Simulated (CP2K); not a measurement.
# CH6AlNO (SMILES [CH3][Al]([NH2])[OH]): PBE0/TZV2P-MOLOPT-PBE0-GTH (core potential), part 2 of 2

CP2K 2026.2. Earlier steps stand in the parts before.

## 3. The distorted shape, same level

run.inp reads:

```
&FORCE_EVAL
  METHOD QUICKSTEP
  &DFT
    BASIS_SET_FILE_NAME BASIS_MOLOPT_UZH
    BASIS_SET_FILE_NAME BASIS_ADMM_UZH
    POTENTIAL_FILE_NAME POTENTIAL_UZH
    &QS
      METHOD GPW
      EPS_DEFAULT 1.0E-10
    &END QS
    &MGRID
      CUTOFF 400
      REL_CUTOFF 50
      NGRIDS 4
    &END MGRID
    &POISSON
      PERIODIC NONE
      POISSON_SOLVER MULTIPOLE
    &END POISSON
    &SCF
      SCF_GUESS ATOMIC
      EPS_SCF 1.0E-06
      MAX_SCF 40
      &OT
        MINIMIZER CG
        PRECONDITIONER FULL_SINGLE_INVERSE
      &END OT
      &OUTER_SCF
        EPS_SCF 1.0E-06
        MAX_SCF 10
      &END OUTER_SCF
    &END SCF
    &XC
      &XC_FUNCTIONAL
        &PBE
          SCALE_X 0.75
          SCALE_C 1.0
        &END PBE
      &END XC_FUNCTIONAL
      &HF
        FRACTION 0.25
        &SCREENING
          EPS_SCHWARZ 1.0E-09
        &END SCREENING
        &MEMORY
          MAX_MEMORY 1050
        &END MEMORY
      &END HF
    &END XC
    &AUXILIARY_DENSITY_MATRIX_METHOD
      ADMM_TYPE ADMMS
      EXCH_CORRECTION_FUNC PBEX
    &END AUXILIARY_DENSITY_MATRIX_METHOD
    &PRINT
      &MOMENTS
        PERIODIC F
        REFERENCE COM
        MAX_MOMENT 1
      &END MOMENTS
      &MO_CUBES
        NLUMO 5
        NHOMO -1
        WRITE_CUBE F
      &END MO_CUBES
      &HIRSHFELD OFF
      &END HIRSHFELD
    &END PRINT
  &END DFT
  &SUBSYS
    &CELL
      ABC 11.6 11.2 10.2
      PERIODIC NONE
    &END CELL
    &COORD
      C      4.320250     6.727100     5.331994
      Al     5.936650     5.655900     5.257994
      N      6.074050     4.114300     6.118694
      O      7.242350     6.239200     4.337494
      H      3.651561     7.118593     3.522306
      H      4.511850     7.691300     5.811794
      H      3.518550     6.233300     5.886594
      H      5.336750     3.716900     6.677694
      H      6.877850     3.508700     6.131394
      H      8.081450     5.794400     4.241794
    &END COORD
    &KIND C
      BASIS_SET ORB TZV2P-MOLOPT-PBE0-GTH-q4
      BASIS_SET AUX_FIT admm-tzp-q4
      POTENTIAL GTH-PBE0-q4
    &END KIND
    &KIND Al
      BASIS_SET ORB TZV2P-MOLOPT-PBE0-GTH-q3
      BASIS_SET AUX_FIT admm-tzp-q3
      POTENTIAL GTH-PBE0-q3
    &END KIND
    &KIND N
      BASIS_SET ORB TZV2P-MOLOPT-PBE0-GTH-q5
      BASIS_SET AUX_FIT admm-tzp-q5
      POTENTIAL GTH-PBE0-q5
    &END KIND
    &KIND O
      BASIS_SET ORB TZV2P-MOLOPT-PBE0-GTH-q6
      BASIS_SET AUX_FIT admm-tzp-q6
      POTENTIAL GTH-PBE0-q6
    &END KIND
    &KIND H
      BASIS_SET ORB TZV2P-MOLOPT-PBE0-GTH-q1
      BASIS_SET AUX_FIT admm-tzp-q1
      POTENTIAL GTH-PBE0-q1
    &END KIND
  &END SUBSYS
&END FORCE_EVAL
&GLOBAL
  PROJECT_NAME run
  RUN_TYPE ENERGY
  PRINT_LEVEL MEDIUM
&END GLOBAL
```

Run with:

```console
$ OMP_NUM_THREADS=1 cp2k.psmp run.inp > run.out
```

What it wrote:

```text
CP2K| version string:                                       CP2K version 2026.2
 CP2K| Input file name                                                   run.inp

 GLOBAL| Basis set file name                                    BASIS_MOLOPT_UZH
 GLOBAL| Potential file name                                       POTENTIAL_UZH
 GLOBAL| Coordinate file name                                      __STD_INPUT__
 GLOBAL| Method name                                                        CP2K
 GLOBAL| Project name                                                        run
 GLOBAL| Run type                                                         ENERGY
 GLOBAL| FFT library                                                       FFTW3
 GLOBAL| Diagonalization library                                       ScaLAPACK
 GLOBAL| Global print level                                               MEDIUM
 GLOBAL| Total number of message passing processes                             1
 GLOBAL| Number of threads for this process                                    1
 GLOBAL| CPU model name                                                  UNKNOWN

 CELL| Volume [angstrom^3]:                                          1325.184000
 CELL| Vector a [angstrom]:      11.600     0.000     0.000   |a| =    11.600000
 CELL| Vector b [angstrom]:       0.000    11.200     0.000   |b| =    11.200000
 CELL| Vector c [angstrom]:       0.000     0.000    10.200   |c| =    10.200000
 CELL| Angle (b,c), alpha [degree]:                                    90.000000
 CELL| Angle (a,c), beta  [degree]:                                    90.000000
 CELL| Angle (a,b), gamma [degree]:                                    90.000000
 CELL| Numerically orthorhombic:                                             YES
 CELL| Periodicity                                                          NONE

 GENERATE|  Preliminary Number of Bonds generated:                             0
 GENERATE|  Achieved consistency in connectivity generation.

 PW_GRID| Information for grid number                                          1
 PW_GRID| Cutoff [a.u.]                                                     23.7
 PW_GRID| spherical cutoff:                                                   NO
 PW_GRID|   Bounds   1              0      49                Points:          50
 PW_GRID|   Bounds   2              0      49                Points:          50
 PW_GRID|   Bounds   3              0      49                Points:          50
 PW_GRID| Volume element (a.u.^3)  0.7154E-01     Volume (a.u.^3)      8942.7850
 PW_GRID| Grid span                                                    HALFSPACE

 DFT| Spin restricted Kohn-Sham (RKS) calculation                            RKS
 DFT| Multiplicity                                                             1
 DFT| Number of spin states                                                    1
 DFT| Charge                                                                   0
 DFT| Self-interaction correction (SIC)                                       NO
 DFT| Cutoffs: density                                              1.000000E-10
 DFT|          gradient                                             1.000000E-10
 DFT|          tau                                                  1.000000E-10
 DFT|          cutoff_smoothing_range                               0.000000E+00
 DFT| XC density smoothing                                                  NONE
 DFT| XC derivatives                                                          PW

 FUNCTIONAL| PBE:

 QS| Method:                                                                 GPW
 QS| Density plane wave grid type                        NON-SPHERICAL FULLSPACE
 QS| Number of grid levels:                                                    4
 QS| Density cutoff [a.u.]:                                                200.0
 QS| Multi grid cutoff [a.u.]: 1) grid level                               200.0
 QS|                           2) grid level                                66.7
 QS|                           3) grid level                                22.2
 QS|                           4) grid level                                 7.4
 QS| Grid level progression factor:                                          3.0
 QS| Relative density cutoff [a.u.]:                                        25.0
 QS| Interaction thresholds: eps_pgf_orb:                                1.0E-05
 QS|                         eps_filter_matrix:                          0.0E+00
 QS|                         eps_core_charge:                            1.0E-12
 QS|                         eps_rho_gspace:                             1.0E-10
 QS|                         eps_rho_rspace:                             1.0E-10
 QS|                         eps_gvg_rspace:                             1.0E-05
 QS|                         eps_ppl:                                    1.0E-02
 QS|                         eps_ppnl:                                   1.0E-07

 ADMM| Specific ADMM type specified                                        ADMMS
 ADMM| Density matrix purification method                                   NONE
 ADMM| Orbital projection with charge constrain
 ADMM| Use Merlot (2014) scaling model
 ADMM| eps_filter                                                0.000000000
 ADMM| Exchange functional in correction term                               PBEX

 ATOMIC KIND INFORMATION

  1. Atomic kind: C                                     Number of atoms:       1

     Orbital Basis Set                                  TZV2P-MOLOPT-PBE0-GTH-q4

[... 247 lines left out ...]
  Decoupling Energy:                                               0.0020267428
[... 4 lines left out ...]
  Decoupling Energy:                                               0.0013385713
[... 3 lines left out ...]
  Decoupling Energy:                                               0.0008459594
[... 3 lines left out ...]
  Decoupling Energy:                                               0.0009754095
[... 3 lines left out ...]
  Decoupling Energy:                                               0.0001770015
[... 3 lines left out ...]
  Decoupling Energy:                                               0.0000405109
[... 3 lines left out ...]
  Decoupling Energy:                                               0.0004033889
[... 3 lines left out ...]
  Decoupling Energy:                                               0.0003004648
[... 3 lines left out ...]
  Decoupling Energy:                                               0.0002047521
[... 3 lines left out ...]
  Decoupling Energy:                                               0.0002215531
[... 3 lines left out ...]
  Decoupling Energy:                                               0.0002630552
[... 3 lines left out ...]
  Decoupling Energy:                                               0.0002461744
[... 3 lines left out ...]
  Decoupling Energy:                                               0.0002104055
[... 3 lines left out ...]
  Decoupling Energy:                                               0.0002002354
[... 3 lines left out ...]
  Decoupling Energy:                                               0.0002038713
[... 3 lines left out ...]
  Decoupling Energy:                                               0.0002001465
[... 3 lines left out ...]
  Decoupling Energy:                                               0.0001921647
[... 3 lines left out ...]
  Decoupling Energy:                                               0.0001909353
[... 3 lines left out ...]
  Decoupling Energy:                                               0.0001944708
[... 3 lines left out ...]
  Decoupling Energy:                                               0.0001925917
[... 3 lines left out ...]
  Decoupling Energy:                                               0.0001888119
[... 3 lines left out ...]
  Decoupling Energy:                                               0.0001869080
[... 3 lines left out ...]
  Decoupling Energy:                                               0.0001861000
[... 3 lines left out ...]
  Decoupling Energy:                                               0.0001836448
[... 3 lines left out ...]
  Decoupling Energy:                                               0.0001817178
[... 3 lines left out ...]
  Decoupling Energy:                                               0.0001823053
[... 3 lines left out ...]
  Decoupling Energy:                                               0.0001836497
[... 3 lines left out ...]
  Decoupling Energy:                                               0.0001834217
[... 3 lines left out ...]
  Decoupling Energy:                                               0.0001828353
[... 3 lines left out ...]
  Decoupling Energy:                                               0.0001828868
[... 3 lines left out ...]
  Decoupling Energy:                                               0.0001830044
[... 3 lines left out ...]
  Decoupling Energy:                                               0.0001830432
[... 3 lines left out ...]
  Decoupling Energy:                                               0.0001830245
[... 3 lines left out ...]
  Decoupling Energy:                                               0.0001830062
[... 3 lines left out ...]
  Decoupling Energy:                                               0.0001830039
[... 3 lines left out ...]
  Decoupling Energy:                                               0.0001830076
[... 3 lines left out ...]
  Decoupling Energy:                                               0.0001830022
[... 3 lines left out ...]
  Decoupling Energy:                                               0.0001829989
[... 3 lines left out ...]
  Decoupling Energy:                                               0.0001830069
[... 3 lines left out ...]
  Decoupling Energy:                                               0.0001830119
[... 9 lines left out ...]
  Overlap energy of the core charge distribution:               0.00000093562475
  Self energy of the core charge distribution:                -93.20352175648722
  Core Hamiltonian energy:                                     27.23351610384711
  Hartree energy:                                              39.35126965348235
  Exchange-correlation energy:                                 -8.17410131446507
  Hartree-Fock Exchange energy:                                -2.44163067049350

  Total energy:                                               -37.23446704849158

  outer SCF iter =    1 RMS gradient =   0.12E-05 energy =        -37.2344670485

  ----------------------------------- OT ---------------------------------------
  Minimizer      : CG                  : conjugate gradient
  Preconditioner : FULL_SINGLE_INVERSE : inversion of
                                         H + eS - 2*(Sc)(c^T*H*c+const)(Sc)^T
  Precond_solver : DEFAULT
  Line search    : 2PNT                : 2 energies, one gradient
  stepsize       :    0.08000000                  energy_gap     :    0.08000000
  eps_taylor     :   0.10000E-15                  max_taylor     :             4
  ----------------------------------- OT ---------------------------------------

  Step     Update method      Time    Convergence         Total energy    Change
  ------------------------------------------------------------------------------
  Decoupling Energy:                                               0.0001830133
     1 OT CG       0.80E-01    7.2     0.00000124       -37.2344670487 -1.68E-10
  Decoupling Energy:                                               0.0001830150
     - OT LS       0.18E+00    2.2                      -37.2344670489
  Decoupling Energy:                                               0.0001830171
     2 OT CG       0.18E+00    3.5     0.00000072       -37.2344670490 -3.30E-10

  *** SCF run converged in     2 steps ***

  Electronic density on regular grids:        -23.9999999991        0.0000000009
  Core density on regular grids:               23.9999999981       -0.0000000019
  Total charge density on r-space grids:       -0.0000000010
  Total charge density g-space grids:          -0.0000000010

  Overlap energy of the core charge distribution:               0.00000093562475
  Self energy of the core charge distribution:                -93.20352175648722
  Core Hamiltonian energy:                                     27.23351473653489
  Hartree energy:                                              39.35127064119651
  Exchange-correlation energy:                                 -8.17410103994953
  Hartree-Fock Exchange energy:                                -2.44163056590842

  Total energy:                                               -37.23446704898904

  outer SCF iter =    2 RMS gradient =   0.72E-06 energy =        -37.2344670490
  outer SCF loop converged in   2 iterations or   82 steps

 !-----------------------------------------------------------------------------!
                     Mulliken Population Analysis

 #  Atom  Element  Kind  Atomic population                           Net charge
       1     C        1          4.418189                             -0.418189
       2     Al       2          2.093583                              0.906417
       3     N        3          5.487389                             -0.487389
[... 6 lines of this table left out ...]
      10     H        5          0.882079                              0.117921
 # Total charge                             24.000000                  0.000000

 !-----------------------------------------------------------------------------!

 ELECTRIC/MAGNETIC MOMENTS
  Reference Point [Bohr]             11.21184471     10.70659467      9.90963474
  Charges
    Electronic=    -24.00000000    Core=    24.00000000    Total=     0.00000000
  Dipoles are based on the traditional operator.
  Dipole moment [Debye]
    X=  0.5789719E+00 Y= -0.1804036E+01 Z=  0.1560505E+01  Total=      2.4545734

  Eigenvalues of the occupied subspace spin            1
 ---------------------------------------------
      -0.99867436     -0.85530936     -0.68089779     -0.50840381
      -0.49023980     -0.43500913     -0.41425776     -0.33999354
      -0.33714084     -0.32748288     -0.28899551     -0.27154656
 Fermi Energy [eV] :   -7.389158

  Using OT eigensolver for additional unoccupied orbitals spin            1
  Lowest Eigenvalues of the unoccupied subspace spin            1
 -----------------------------------------------------
 OT| Eigensolver reached convergence in 71 iterations
      -0.06630011      0.01483951      0.04021934      0.06474137
       0.07948360

 HOMO - LUMO gap [eV] :    5.585040

 ENERGY| Total FORCE_EVAL ( QS ) energy [hartree]            -37.234467048989039

 MEMORY| Estimated peak process memory [MiB]                                1148

 -------------------------------------------------------------------------------
 ----                             MULTIGRID INFO                            ----
 -------------------------------------------------------------------------------
 count for grid        1:          80625          cutoff [a.u.]          200.00
 count for grid        2:          47523          cutoff [a.u.]           66.67
 count for grid        3:          33204          cutoff [a.u.]           22.22
 count for grid        4:          10385          cutoff [a.u.]            7.41
 total gridlevel count  :         171737

 -------------------------------------------------------------------------------
 -                                                                             -
 -                                T I M I N G                                  -
 -                                                                             -
 -------------------------------------------------------------------------------
 SUBROUTINE                       CALLS  ASD         SELF TIME        TOTAL TIME
                                MAXIMUM       AVERAGE  MAXIMUM  AVERAGE  MAXIMUM
 CP2K                                 1  1.0    0.117    0.117  252.011  252.011
 qs_energies                          1  2.0    0.000    0.000  251.014  251.014
 scf_env_do_scf                       1  3.0    0.000    0.000  250.075  250.075
 scf_env_do_scf_inner_loop           82  4.0    0.007    0.007  240.141  240.141
 qs_ks_update_qs_env                 84  5.0    0.001    0.001  227.205  227.205
 rebuild_ks_matrix                   82  6.0    0.000    0.000  227.197  227.197
 qs_ks_build_kohn_sham_matrix        82  7.0    0.011    0.011  227.196  227.196
 qs_vxc_create                      164  8.0    0.003    0.003  159.015  159.015
 fft_wrap_pw1pw2                   2032 10.7    0.036    0.036  119.252  119.252
 xc_rho_set_and_dset_create         164 10.0    0.995    0.995  118.878  118.878
 fft_wrap_pw1pw2_200               1285 12.1    8.648    8.648  115.498  115.498
 xc_vxc_pw_create                    84  9.0    0.969    0.969  101.051  101.051
 xc_functional_eval                 164 11.0    0.001    0.001   77.863   77.863
 pbe_lda_eval                       164 12.0   77.862   77.862   77.862   77.862
 xc_pw_derive                       744 11.0    0.008    0.008   70.488   70.488
 -------------------------------------------------------------------------------

 -------------------------------------------------------------------------------
```

Wall time 4.2 min (1 thread of Arm Neoverse V1, shared host); peak memory 1.2 GiB.

## 4. Summary of results

What follows sums up all 2 parts.

At PBE0/TZV2P-MOLOPT-PBE0-GTH (core potential):

| quantity | value |
| --- | --- |
| first shape: total energy | -37.36264 Eh |
| first shape: dipole moment | 1.80 D |
| first shape: HOMO energy | -7.27 eV |
| first shape: LUMO energy | 0.41 eV |
| first shape: HOMO–LUMO gap | 7.67 eV |
| distorted shape: total energy | -37.23447 Eh |
| distorted shape: dipole moment | 2.45 D |
| distorted shape: HOMO energy | -7.39 eV |
| distorted shape: LUMO energy | -1.80 eV |
| distorted shape: HOMO–LUMO gap | 5.59 eV |
| energy change with the C1–H5 bond stretched from 1.094 to 1.969 Å | 3.488 eV |

With the C1–H5 bond stretched from 1.094 to 1.969 Å the energy rises by 3.49 eV (337 kJ/mol). A restricted reference can't describe the breaking bond well at this length.
